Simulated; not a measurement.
# Si2As3: a trial structure relaxed, part 3 of 3

Where does Si2As3 go from the start given, A-type sesquioxide type (P-3m1, No. 164)?

DFT r2SCAN, scalar-relativistic, plane waves, PAW.

## 4. The relaxation

File input.yaml:

```yaml
crystal:
  lattice:
    - [3.6247024281, 0.0, 0.0]
    - [-1.812351214, 3.1390843839, 0.0]
    - [0.0, 0.0, 8.382209808]
  atoms:
    - { symbol: Si, position: [0.3333333333, 0.6666666667, 0.1963001499] }
    - { symbol: Si, position: [0.6666666667, 0.3333333333, 0.8036998501] }
    - { symbol: As, position: [0.0, 0.0, 0.0] }
    - { symbol: As, position: [0.3333333333, 0.6666666667, 0.6560471193] }
    - { symbol: As, position: [0.6666666667, 0.3333333333, 0.3439528807] }
basis:
  ecutwfc: 500
kpoints:
  mp_grid: { grid: [12, 12, 6] }
hamiltonian:
  xc: r2scan
scf:
  occupations: { method: gaussian, width: 0.1 }
output:
  forces: true
  stress: true
  eigenvalues: true
relax:
  adjacent_minimum: "off"
  f_tol: 0.01
  max_steps: 80
  cell: { stress_tol: 0.05 }
```

On the command line:

```console
> dft run input.yaml --threads 1 --pin off --max-ram 2560MiB --backend cpu --events-out ev --progress --plain --runs-dir out
```

What it wrote:

```text
Warning: RAYON_NUM_THREADS=1 ignored (pool sized by the plan → 1); use --threads N
Engine: dft, aarch64-unknown-linux-gnu
Pseudopotentials: kind: paw
Pseudopotential: Si, paw, valence charge 4, recommended cutoff 500 eV (meta_gga), Si.paw
Pseudopotential: As, paw, valence charge 15, recommended cutoff 500 eV (meta_gga), As.paw
Functional definition: r2SCAN
  parameter k0 = 0.174
  parameter k1 = 0.065
  parameter a1 = 4.9479
  exchange = r2scan_x(k0 = k0, k1 = k1, a1 = a1)
  correlation = r2scan_c
Crystal: 5 atoms, lattice volume = 95.375 Å³
Basis set: ecut = 500 eV, 2443 PW (Γ), exchange–correlation on 108×108×256 points (64 copies of the dense FFT grid, shifted against one another)
Bands: 32, of which v1, the nominal top of the filled ones, is band 27 counted from 1 (26 counted from 0)
Symmetry: 12 space group operations
Space group: P-3m1 (ITA 164), of the structure as read, at distance tolerance 4.6e-5 Å
k-points: 100 of 864
Non-local potential: Si, projectors of the file, l = 0: 2, l = 1: 2, l = 2: 2
Non-local potential: As, projectors of the file, l = 0: 2, l = 1: 2, l = 2: 3, l = 3: 1
PAW form: soft (Blöchl's): semilocal exchange-correlation on the pseudo side does not see the compensation charge
PAW frozen core: Si, regenerated for the run's functional (the file was generated under x = pbe(κ = 0.804, μ = 0.2195149727645171), c = pbe(β = 0.06672455060314922))
PAW frozen core: As, regenerated for the run's functional (the file was generated under x = pbe(κ = 0.804, μ = 0.2195149727645171), c = pbe(β = 0.06672455060314922))
PAW one-centre angular grid: Si, 302 points (default); XC on 160 Gauss nodes
PAW one-centre angular grid: As, 590 points (default); XC on 160 Gauss nodes
Initial density: superposition of atomic densities (neutral atoms: chi_scale 0, normalization atom), corrected by the library's trained network
Initial wavefunctions: pseudopotential atomic-orbital guess
Functional: x = r2scan, c = r2scan; τ floored in thin density (d = 2e-4 eV/Å³)
SCF iter   1: F=—  HF=-15870.783279 eV  |F-HF|=—  |Δ(HF+E_count)|=         —  Δρ=4.90e-3  dr2=3.36e-2  dr2_τ=1.46e-2  ethr=1.77e-3  ⟨swp⟩=5.8  Hψ=13326  notcnv=0
preconditioner: auto → Kerker (q_TF=auto, 2.474 Å⁻¹)  [metal: Δε(μ)=0.019 eV  Ē_g=9.173 eV  σ=0.100 eV  W_gap=0.11  n_scr=24 (ndim 8)  ℏωp=18.2 eV  f_vac=0.005  D(μ)=2.23/eV (n_scr^D=10)]
SCF iter   2: F=—  HF=-15870.839433 eV  |F-HF|=—  |Δ(HF+E_count)|=   5.62e-2  Δρ=3.19e-3  dr2=1.14e-2  dr2_τ=6.75e-5  ethr=6.33e-5  ⟨swp⟩=2.0  Hψ=7115  notcnv=0  defer=85
SCF iter   3: F=—  HF=-15870.838363 eV  |F-HF|=—  |Δ(HF+E_count)|=   1.07e-3  Δρ=1.46e-3  dr2=2.26e-3  dr2_τ=1.61e-5  ethr=2.14e-5  ⟨swp⟩=1.6  Hψ=3287  notcnv=0  defer=85
SCF iter   4: F=—  HF=-15870.838096 eV  |F-HF|=—  |Δ(HF+E_count)|=   2.67e-4  Δρ=2.51e-4  dr2=5.71e-5  dr2_τ=5.12e-7  ethr=4.26e-6  ⟨swp⟩=2.0  Hψ=4179  notcnv=0  defer=85
SCF iter   5: F=—  HF=-15870.838116 eV  |F-HF|=—  |Δ(HF+E_count)|=   2.02e-5  Δρ=5.82e-5  dr2=4.98e-6  dr2_τ=7.22e-8  ethr=1.08e-7  ⟨swp⟩=2.0  Hψ=4244  notcnv=0  defer=85
SCF iter   6: F=—  HF=-15870.838119 eV  |F-HF|=—  |Δ(HF+E_count)|=   2.40e-6  Δρ=2.05e-5  dr2=5.21e-7  dr2_τ=8.39e-9  ethr=9.40e-9  ⟨swp⟩=2.0  Hψ=5772  notcnv=0  defer=85
SCF iter   7: F=—  HF=-15870.838118 eV  |F-HF|=—  |Δ(HF+E_count)|=   1.22e-7  Δρ=9.67e-6  dr2=1.86e-7  dr2_τ=1.77e-9  ethr=1.89e-10  ⟨swp⟩=9.0  Hψ=15321  notcnv=0
SCF iter   8: F=-15870.838118 eV  HF=-15870.838118 eV  |F-HF|=2.01e-8  |Δ(HF+E_count)|=   5.08e-9  Δρ=3.14e-6  dr2=3.19e-8  dr2_τ=9.30e-11  ethr=1.89e-10  ⟨swp⟩=4.0  Hψ=10071  notcnv=0
SCF 1 converged in 8 iterations: F = -15870.838118 eV  dr2 = 3.19e-8
relax step   1: F+E_penalty+E_count = -15870.83811837 eV  Δ(F+E_penalty+E_count) = +0.000e0 eV  max|allowed force component| = 6.807e-2 eV/Å  Δτ_max = 0.0000 Å  P = +0.428 GPa  Ω = 95.375 Å³  (8 SCF iters, dr2 threshold 1.00e-7 eV, accepted)
Crystal: 5 atoms, lattice volume = 94.582 Å³
Basis set: ecut = 500 eV, 2419 PW (Γ), exchange–correlation on 108×108×256 points (64 copies of the dense FFT grid, shifted against one another)
Initial density: handed on by an earlier stage of this run
Initial wavefunctions: those handed on with the density
iter 1 solved again at ethr=1.06e-5 eV; its pass at ethr=3.10e-3 eV (dr2=5.61e-3 eV) is discarded
SCF iter   1: F=—  HF=-15870.814736 eV  |F-HF|=—  |Δ(HF+E_count)|=         —  Δρ=3.17e-3  dr2=5.64e-3  dr2_τ=1.17e-2  ethr=1.06e-5  ⟨swp⟩=2.0  Hψ=15192  notcnv=0
preconditioner: auto → Kerker (q_TF=auto, 2.477 Å⁻¹)  [metal: Δε(μ)=0.012 eV  Ē_g=9.137 eV  σ=0.100 eV  W_gap=0.07  n_scr=24 (ndim 8)  ℏωp=18.3 eV  f_vac=0.002  D(μ)=2.30/eV (n_scr^D=10)]
SCF iter   2: F=—  HF=-15870.831864 eV  |F-HF|=—  |Δ(HF+E_count)|=   1.71e-2  Δρ=1.97e-3  dr2=3.31e-3  dr2_τ=1.78e-5  ethr=1.06e-5  ⟨swp⟩=2.0  Hψ=4562  notcnv=0
SCF iter   3: F=—  HF=-15870.832093 eV  |F-HF|=—  |Δ(HF+E_count)|=   2.28e-4  Δρ=3.47e-4  dr2=1.39e-4  dr2_τ=9.66e-6  ethr=6.24e-6  ⟨swp⟩=2.0  Hψ=3945  notcnv=0
SCF iter   4: F=—  HF=-15870.832178 eV  |F-HF|=—  |Δ(HF+E_count)|=   8.50e-5  Δρ=2.03e-4  dr2=4.59e-5  dr2_τ=4.13e-7  ethr=2.61e-7  ⟨swp⟩=3.0  Hψ=6081  notcnv=0
SCF iter   5: F=—  HF=-15870.832194 eV  |F-HF|=—  |Δ(HF+E_count)|=   1.65e-5  Δρ=1.02e-4  dr2=1.59e-5  dr2_τ=1.29e-7  ethr=8.66e-8  ⟨swp⟩=3.0  Hψ=6066  notcnv=0
SCF iter   6: F=—  HF=-15870.832197 eV  |F-HF|=—  |Δ(HF+E_count)|=   3.26e-6  Δρ=2.32e-5  dr2=8.09e-7  dr2_τ=7.65e-9  ethr=3.00e-8  ⟨swp⟩=3.0  Hψ=6037  notcnv=0
SCF iter   7: F=-15870.832198 eV  HF=-15870.832198 eV  |F-HF|=2.43e-7  |Δ(HF+E_count)|=   3.61e-7  Δρ=8.22e-6  dr2=2.84e-7  dr2_τ=1.11e-9  ethr=9.43e-10  ⟨swp⟩=5.6  Hψ=12582  notcnv=0
SCF 2 converged in 7 iterations: F = -15870.832198 eV  dr2 = 2.84e-7
relax step   2: F+E_penalty+E_count = -15870.83219751 eV  Δ(F+E_penalty+E_count) = +5.921e-3 eV  max|allowed force component| = 1.129e-1 eV/Å  Δτ_max = 0.0572 Å  P = +0.210 GPa  Ω = 94.582 Å³  energy of the carried Pulay correction = +7.434e-5 eV  (7 SCF iters, dr2 threshold 5.00e-7 eV, rejected (line search))
Crystal: 5 atoms, lattice volume = 95.414 Å³
iter 1 solved again at ethr=5.89e-6 eV; its pass at ethr=3.10e-3 eV (dr2=3.12e-3 eV) is discarded
SCF iter   1: F=—  HF=-15870.824696 eV  |F-HF|=—  |Δ(HF+E_count)|=         —  Δρ=2.35e-3  dr2=3.17e-3  dr2_τ=6.62e-3  ethr=5.89e-6  ⟨swp⟩=2.0  Hψ=14924  notcnv=0
preconditioner: auto → Kerker (q_TF=auto, 2.474 Å⁻¹)  [metal: Δε(μ)=0.030 eV  Ē_g=9.124 eV  σ=0.100 eV  W_gap=0.17  n_scr=24 (ndim 8)  ℏωp=18.2 eV  f_vac=0.006  D(μ)=2.27/eV (n_scr^D=10)]
SCF iter   2: F=—  HF=-15870.839776 eV  |F-HF|=—  |Δ(HF+E_count)|=   1.51e-2  Δρ=1.44e-3  dr2=1.34e-3  dr2_τ=9.96e-6  ethr=5.89e-6  ⟨swp⟩=2.0  Hψ=4357  notcnv=0
SCF iter   3: F=—  HF=-15870.839935 eV  |F-HF|=—  |Δ(HF+E_count)|=   1.60e-4  Δρ=2.10e-4  dr2=3.42e-5  dr2_τ=1.59e-6  ethr=2.53e-6  ⟨swp⟩=2.0  Hψ=4242  notcnv=0
SCF iter   4: F=—  HF=-15870.839974 eV  |F-HF|=—  |Δ(HF+E_count)|=   3.81e-5  Δρ=1.23e-4  dr2=1.38e-5  dr2_τ=1.67e-7  ethr=6.44e-8  ⟨swp⟩=2.0  Hψ=4332  notcnv=0
SCF iter   5: F=—  HF=-15870.839985 eV  |F-HF|=—  |Δ(HF+E_count)|=   1.18e-5  Δρ=3.00e-5  dr2=2.03e-6  dr2_τ=1.60e-8  ethr=2.60e-8  ⟨swp⟩=2.0  Hψ=4355  notcnv=0
SCF iter   6: F=—  HF=-15870.839985 eV  |F-HF|=—  |Δ(HF+E_count)|=   8.49e-7  Δρ=1.80e-5  dr2=4.57e-7  dr2_τ=3.95e-9  ethr=3.84e-9  ⟨swp⟩=2.0  Hψ=5845  notcnv=0
SCF iter   7: F=—  HF=-15870.839985 eV  |F-HF|=—  |Δ(HF+E_count)|=   1.72e-7  Δρ=3.27e-6  dr2=3.18e-8  dr2_τ=1.56e-10  ethr=8.62e-10  ⟨swp⟩=3.0  Hψ=6034  notcnv=0
SCF iter   8: F=—  HF=-15870.839985 eV  |F-HF|=—  |Δ(HF+E_count)|=   7.76e-9  Δρ=1.03e-6  dr2=1.78e-9  dr2_τ=1.59e-11  ethr=6.01e-11  ⟨swp⟩=2.4  Hψ=4820  notcnv=0
SCF iter   9: F=—  HF=-15870.839985 eV  |F-HF|=—  |Δ(HF+E_count)|=  5.09e-10  Δρ=5.59e-7  dr2=4.43e-10  dr2_τ=6.70e-12  ethr=3.36e-12  ⟨swp⟩=2.0  Hψ=5852  notcnv=0
SCF iter  10: F=—  HF=-15870.839985 eV  |F-HF|=—  |Δ(HF+E_count)|=  1.02e-10  Δρ=2.43e-7  dr2=1.34e-10  dr2_τ=7.65e-13  ethr=1.00e-12  ⟨swp⟩=2.0  Hψ=5855  notcnv=0
SCF iter  11: F=-15870.839985 eV  HF=-15870.839985 eV  |F-HF|=3.64e-12  |Δ(HF+E_count)|=  2.55e-11  Δρ=7.43e-8  dr2=1.73e-11  dr2_τ=8.70e-14  ethr=1.00e-12  ⟨swp⟩=4.4  Hψ=10582  notcnv=0
SCF 3 converged in 11 iterations: F = -15870.839985 eV  dr2 = 1.73e-11
relax step   3: F+E_penalty+E_count = -15870.83998469 eV  Δ(F+E_penalty+E_count) = -1.866e-3 eV  max|allowed force component| = 1.888e-2 eV/Å  Δτ_max = 0.0145 Å  P = +0.164 GPa  Ω = 95.414 Å³  energy of the carried Pulay correction = -3.619e-6 eV  (11 SCF iters, accepted)
Crystal: 5 atoms, lattice volume = 95.690 Å³
iter 1 solved again at ethr=1.45e-7 eV; its pass at ethr=3.10e-3 eV (dr2=7.67e-5 eV) is discarded
SCF iter   1: F=—  HF=-15870.839972 eV  |F-HF|=—  |Δ(HF+E_count)|=         —  Δρ=1.91e-4  dr2=7.46e-5  dr2_τ=3.64e-5  ethr=1.45e-7  ⟨swp⟩=3.1  Hψ=16747  notcnv=0
preconditioner: auto → Kerker (q_TF=auto, 2.472 Å⁻¹)  [metal: Δε(μ)=0.029 eV  Ē_g=9.116 eV  σ=0.100 eV  W_gap=0.16  n_scr=24 (ndim 8)  ℏωp=18.2 eV  f_vac=0.005  D(μ)=2.27/eV (n_scr^D=10)]
SCF iter   2: F=—  HF=-15870.840112 eV  |F-HF|=—  |Δ(HF+E_count)|=   1.40e-4  Δρ=1.19e-4  dr2=2.58e-5  dr2_τ=6.36e-8  ethr=1.41e-7  ⟨swp⟩=2.0  Hψ=4357  notcnv=0
SCF iter   3: F=—  HF=-15870.840112 eV  |F-HF|=—  |Δ(HF+E_count)|=   1.28e-7  Δρ=2.67e-5  dr2=1.84e-6  dr2_τ=1.93e-8  ethr=4.87e-8  ⟨swp⟩=2.1  Hψ=4156  notcnv=0
SCF iter   4: F=—  HF=-15870.840112 eV  |F-HF|=—  |Δ(HF+E_count)|=   2.43e-7  Δρ=1.33e-5  dr2=2.90e-7  dr2_τ=2.55e-9  ethr=3.47e-9  ⟨swp⟩=2.0  Hψ=5855  notcnv=0
SCF iter   5: F=-15870.840112 eV  HF=-15870.840112 eV  |F-HF|=1.35e-8  |Δ(HF+E_count)|=   2.07e-8  Δρ=6.58e-6  dr2=9.19e-8  dr2_τ=5.19e-10  ethr=1.92e-10  ⟨swp⟩=5.0  Hψ=11734  notcnv=0
SCF 4 converged in 5 iterations: F = -15870.840112 eV  dr2 = 9.19e-8
relax step   4: F+E_penalty+E_count = -15870.84011161 eV  Δ(F+E_penalty+E_count) = -1.269e-4 eV  max|allowed force component| = 7.081e-3 eV/Å  Δτ_max = 0.0026 Å  P = -0.017 GPa  Ω = 95.690 Å³  energy of the carried Pulay correction = -2.939e-5 eV  (5 SCF iters, dr2 threshold 1.01e-7 eV, accepted)
Crystal: 5 atoms, lattice volume = 95.676 Å³
iter 1 solved again at ethr=7.83e-9 eV; its pass at ethr=3.10e-3 eV (dr2=4.15e-6 eV) is discarded
SCF iter   1: F=—  HF=-15870.840147 eV  |F-HF|=—  |Δ(HF+E_count)|=         —  Δρ=5.88e-5  dr2=3.83e-6  dr2_τ=1.12e-6  ethr=7.83e-9  ⟨swp⟩=2.7  Hψ=15698  notcnv=0
preconditioner: auto → Kerker (q_TF=auto, 2.473 Å⁻¹)  [metal: Δε(μ)=0.030 eV  Ē_g=9.118 eV  σ=0.100 eV  W_gap=0.17  n_scr=24 (ndim 8)  ℏωp=18.2 eV  f_vac=0.005  D(μ)=2.28/eV (n_scr^D=10)]
SCF iter   2: F=—  HF=-15870.840151 eV  |F-HF|=—  |Δ(HF+E_count)|=   3.78e-6  Δρ=3.85e-5  dr2=1.71e-6  dr2_τ=6.41e-9  ethr=7.22e-9  ⟨swp⟩=2.0  Hψ=4282  notcnv=0
SCF iter   3: F=—  HF=-15870.840151 eV  |F-HF|=—  |Δ(HF+E_count)|=   1.45e-7  Δρ=5.72e-6  dr2=9.98e-8  dr2_τ=1.41e-9  ethr=3.22e-9  ⟨swp⟩=2.0  Hψ=4180  notcnv=0
SCF iter   4: F=—  HF=-15870.840151 eV  |F-HF|=—  |Δ(HF+E_count)|=   4.83e-9  Δρ=3.88e-6  dr2=2.58e-8  dr2_τ=1.91e-10  ethr=1.88e-10  ⟨swp⟩=2.0  Hψ=5848  notcnv=0
SCF iter   5: F=-15870.840151 eV  HF=-15870.840151 eV  |F-HF|=3.34e-9  |Δ(HF+E_count)|=   8.95e-9  Δρ=1.54e-6  dr2=6.58e-9  dr2_τ=3.25e-11  ethr=2.55e-11  ⟨swp⟩=4.6  Hψ=11059  notcnv=0
SCF 5 converged in 5 iterations: F = -15870.840151 eV  dr2 = 6.58e-9
relax step   5: F+E_penalty+E_count = -15870.84015132 eV  Δ(F+E_penalty+E_count) = -3.971e-5 eV  max|allowed force component| = 4.398e-4 eV/Å  Δτ_max = 0.0008 Å  P = -0.001 GPa  Ω = 95.676 Å³  energy of the carried Pulay correction = -2.809e-5 eV  (5 SCF iters, dr2 threshold 1.35e-8 eV, accepted)
Initial wavefunctions: pseudopotential atomic-orbital guess (no wavefunctions were taken with the density)
iter 1 solved again at ethr=6.22e-8 eV; its pass at ethr=3.10e-3 eV (dr2=3.29e-5 eV) is discarded
SCF iter   1: F=—  HF=-15870.840179 eV  |F-HF|=—  |Δ(HF+E_count)|=         —  Δρ=1.42e-5  dr2=1.02e-8  dr2_τ=7.08e-10  ethr=6.22e-8  ⟨swp⟩=3.2  Hψ=20705  notcnv=0
preconditioner: auto → Kerker (q_TF=auto, 2.473 Å⁻¹)  [metal: Δε(μ)=0.031 eV  Ē_g=9.118 eV  σ=0.100 eV  W_gap=0.17  n_scr=24 (ndim 8)  ℏωp=18.2 eV  f_vac=0.005  D(μ)=2.28/eV (n_scr^D=10)]
SCF iter   2: F=—  HF=-15870.840179 eV  |F-HF|=—  |Δ(HF+E_count)|=   2.13e-7  Δρ=7.26e-6  dr2=4.36e-9  dr2_τ=8.76e-9  ethr=1.93e-11  ⟨swp⟩=2.9  Hψ=6169  notcnv=0
SCF iter   3: F=—  HF=-15870.840179 eV  |F-HF|=—  |Δ(HF+E_count)|=   3.65e-7  Δρ=1.05e-6  dr2=1.26e-9  dr2_τ=1.23e-10  ethr=8.23e-12  ⟨swp⟩=2.0  Hψ=4364  notcnv=0
SCF iter   4: F=—  HF=-15870.840179 eV  |F-HF|=—  |Δ(HF+E_count)|=  2.55e-11  Δρ=8.96e-7  dr2=2.34e-10  dr2_τ=1.25e-10  ethr=2.38e-12  ⟨swp⟩=2.0  Hψ=4348  notcnv=0
SCF iter   5: F=-15870.840179 eV  HF=-15870.840179 eV  |F-HF|=1.82e-12  |Δ(HF+E_count)|=   5.26e-9  Δρ=7.28e-8  dr2=1.25e-11  dr2_τ=3.51e-13  ethr=1.00e-12  ⟨swp⟩=3.8  Hψ=12464  notcnv=0
SCF 6 converged in 5 iterations: F = -15870.840179 eV  dr2 = 1.25e-11
relax step   6: F+E_penalty+E_count = -15870.84017922 eV  Δ(F+E_penalty+E_count) = -2.790e-5 eV  max|allowed force component| = 4.442e-4 eV/Å  Δτ_max = 0.0000 Å  P = -0.001 GPa  Ω = 95.676 Å³  stress off target by 5.53e-3 GPa  SCF on the basis re-selected at this cell (its energy is not comparable with the rows above)  (5 SCF iters)
basis re-selected at this cell: Δ(F+E_penalty+E_count) = -2.790e-5 eV, ΔP = +0.000 GPa vs the last step (what re-selecting the basis moved, of the pressure what is left beyond the Pulay correction that the steps carried, after the strain that the cell walked since its last selection, with what the two solves' SCF thresholds leave and, on support functions, any second-order correction that the steps lacked; it is no measure of the basis error at this ecutwfc). This SCF's stress stands 5.53e-3 GPa from its target on what of the cell is left free (relax.cell.stress_tol is 5.00e-2 GPa) and its largest allowed force component is 4.44e-4 eV/Å (relax.f_tol is 1.00e-2 eV/Å): within both
SCF converged after 5 iterations
Free energy (F): -15870.840179 eV
Harris-Foulkes:  -15870.840179 eV  (|F-HF|=1.82e-12)
Internal energy: -15870.828798 eV  (E = F + TS)
E sigma→0 (E₀):  -15870.834489 eV
Entropy (-TS):   -0.011381 eV (-2.276 meV/atom)
Fermi energy:    9.711190 eV
--- Per-component energies (eV) ---
  E_band       = -708.534030
  E_kinetic    = 390.969634
  E_local      = -5338.700202  (includes V_loc(G=0)·N_el)
  E_nonlocal   = -1962.517965
  E_hartree    = 2940.475751
  E_xc         = -326.361600
  E_vxc        = -354.473425  (∫ρ·V_xc dr)
  E_paw        = -6580.296873  (= ΣΔE_a)
  E_vpaw       = 657.678379  (= ΣTr[D̂ρ^β])
  E_aug_tail   = -0.000012  (compensation charges beyond the density's cutoff)
  E_vtau       = 17.558054  (kinetic-family band-sum trace: ∫τ·v_τ [+ j·A + Jᵃ·Aᵃ] dr)
  E_ewald      = -4989.872442
  E_core_change = -4.525089  (= ΣΔE_core)
  E_smearing   = -0.011381  (= −TS)
  E_closure    = 0.000000  (closes the sum)
  Σ components = -15870.840179   (vs F -15870.840179, Δ=0.00e0)
--- Forces (eV/Å), atoms counted from 1 ---
  atom   1  Si     0.00000000     0.00000000     0.00020597
  atom   2  Si    -0.00000000    -0.00000000    -0.00020597
  atom   3  As     0.00000000    -0.00000000     0.00000000
  atom   4  As    -0.00000000    -0.00000000     0.00044417
  atom   5  As     0.00000000     0.00000000    -0.00044417
  max |Σ_I F_I| component: 2.31e-18 eV/Å
--- Stress (GPa, compression-positive) ---
       -0.003831      -0.000000      -0.000000
       -0.000000      -0.003831       0.000000
       -0.000000       0.000000       0.005530
  P = ⅓ Tr σ = -0.0007 GPa (-0.007 kbar)
--- Band table (eV; the first three rows and the last of 100) ---
  k-point 0: bands = ["-26.7510", "-26.7510", "-26.7389", "-26.7389", "-26.7331", "-26.4120", "-26.4120", "-26.4100", "-26.4100", "-26.4096", "-26.4091", "-26.3907", "-26.3907", "-26.3881", "-26.3881", "-5.1375", "-3.6952", "-2.4801", "3.4138", "4.8033", "8.9779", "8.9779", "9.2827", "9.2827", "9.6836", "9.6836", "10.7917", "11.6462", "12.7476", "12.7476", "12.9330", "13.1998"]
  k-point 1: bands = ["-26.7510", "-26.7510", "-26.7389", "-26.7389", "-26.7331", "-26.4120", "-26.4120", "-26.4100", "-26.4100", "-26.4096", "-26.4091", "-26.3907", "-26.3907", "-26.3881", "-26.3881", "-5.0983", "-3.8641", "-2.2746", "2.8874", "5.4747", "8.9901", "8.9901", "9.2916", "9.2916", "9.6536", "9.6536", "10.2032", "11.9743", "12.7385", "12.7385", "12.9646", "13.1487"]
  k-point 2: bands = ["-26.7510", "-26.7510", "-26.7389", "-26.7389", "-26.7331", "-26.4120", "-26.4120", "-26.4100", "-26.4100", "-26.4096", "-26.4091", "-26.3907", "-26.3907", "-26.3881", "-26.3881", "-4.9981", "-4.1505", "-1.9170", "2.2184", "6.6154", "9.0156", "9.0156", "9.1573", "9.3170", "9.3170", "9.5850", "9.5850", "12.3499", "12.7198", "12.7198", "12.8934", "13.1214"]
  k-point 99: bands = ["-26.7495", "-26.7495", "-26.7394", "-26.7394", "-26.7303", "-26.4148", "-26.4129", "-26.4129", "-26.4085", "-26.4059", "-26.4059", "-26.3879", "-26.3870", "-26.3870", "-26.3855", "-1.4350", "-1.2705", "-1.2705", "1.1474", "1.1474", "3.7284", "5.3226", "5.3226", "5.9755", "6.8811", "6.8811", "8.1438", "12.5511", "12.5511", "15.3166", "15.4319", "15.4319"]
--- Relaxed structure (5 steps of the walk, 4 accepted, 1 SCFs on fresh bases) ---
  F+E_penalty+E_count = -15870.84017922 eV   max|allowed force component| = 4.442e-4 eV/Å   (the final SCF, on the basis selected at the relaxed cell)
  cell:  # Å, volume = 95.6762 Å³
    - [3.62708768513683, -2.8886565703259345e-11, 1.2223386360131537e-33]
    - [-1.8135438425433985, 3.1411500770966314, -1.4051015511043624e-33]
    - [2.8266869092440466e-33, -2.120015181933035e-33, 8.39764284424491]
  atoms:
    - { symbol: Si, position: [0.3333333333333333, 0.6666666666666665, 0.19798379582984293] }
    - { symbol: Si, position: [0.6666666666666666, 0.33333333333333326, 0.8020162041701571] }
    - { symbol: As, position: [-5.4798502800825725e-37, -8.18043186630836e-36, 4.139060022862188e-20] }
    - { symbol: As, position: [0.3333333333333333, 0.6666666666666665, 0.6546125457856056] }
    - { symbol: As, position: [0.6666666666666666, 0.33333333333333326, 0.3453874542143946] }
```

Wall time 3.9 min (1 thread of Arm Neoverse V2, shared host); peak memory 0.76 GiB.

Relaxation path:

```csv
step,E - E(step 1) (eV/cell),largest force component (eV/Å),pressure (GPa),volume (Å³)
1,0.0000,0.0681,0.43,95.37
2,0.0059,0.1129,0.21,94.58
3,-0.0019,0.0189,0.16,95.41
4,-0.0020,0.0071,-0.02,95.69
5,-0.0020,0.0004,0.00,95.68
6,-0.0021,0.0004,0.00,95.68
```

Step 1 is the start. Step 6 repeats the geometry before it on a plane-wave basis chosen anew for that cell, so its energy need not be comparable with the rows above. Step 2 was tried and not accepted.

|  | before | after | change |
| --- | --- | --- | --- |
| a (Å) | 3.625 | 3.627 | +0.1 % |
| b (Å) | 3.625 | 3.627 | +0.1 % |
| c (Å) | 8.382 | 8.398 | +0.2 % |
| volume (Å³/atom) | 19.07 | 19.14 | +0.3 % |
| shortest distance (Å) | 2.431 | 2.433 | +0.1 % |
| space group (0.01 Å) | P-3m1 | P-3m1 | same |

The run keeps the 12 symmetry operations of the start, so it could not have lowered the symmetry.

## 5. Results

This closing draws on all 3 parts. Changes of volume or cell count from the first structure of part 1.

Formation energies count from the elements, computed with the same settings in runs not shown here.

| quantity | value |
| --- | --- |
| cell | a = 3.627 Å, b = 3.627 Å, c = 8.398 Å, α = 90.00°, β = 90.00°, γ = 120.00° |
| space group | P-3m1 (No. 164) |
| volume | 19.14 Å³/atom |
| gap on the mesh | none (metal) |
| formation energy from the elements | +0.210 eV/atom |

What this shows: The space group stayed P-3m1, and from the first guess the volume went from 18.03 to 19.14 Å³/atom. The formation energy of +0.21 eV/atom is positive, so the elements lie lower than this structure; another structure of the compound can lie lower.
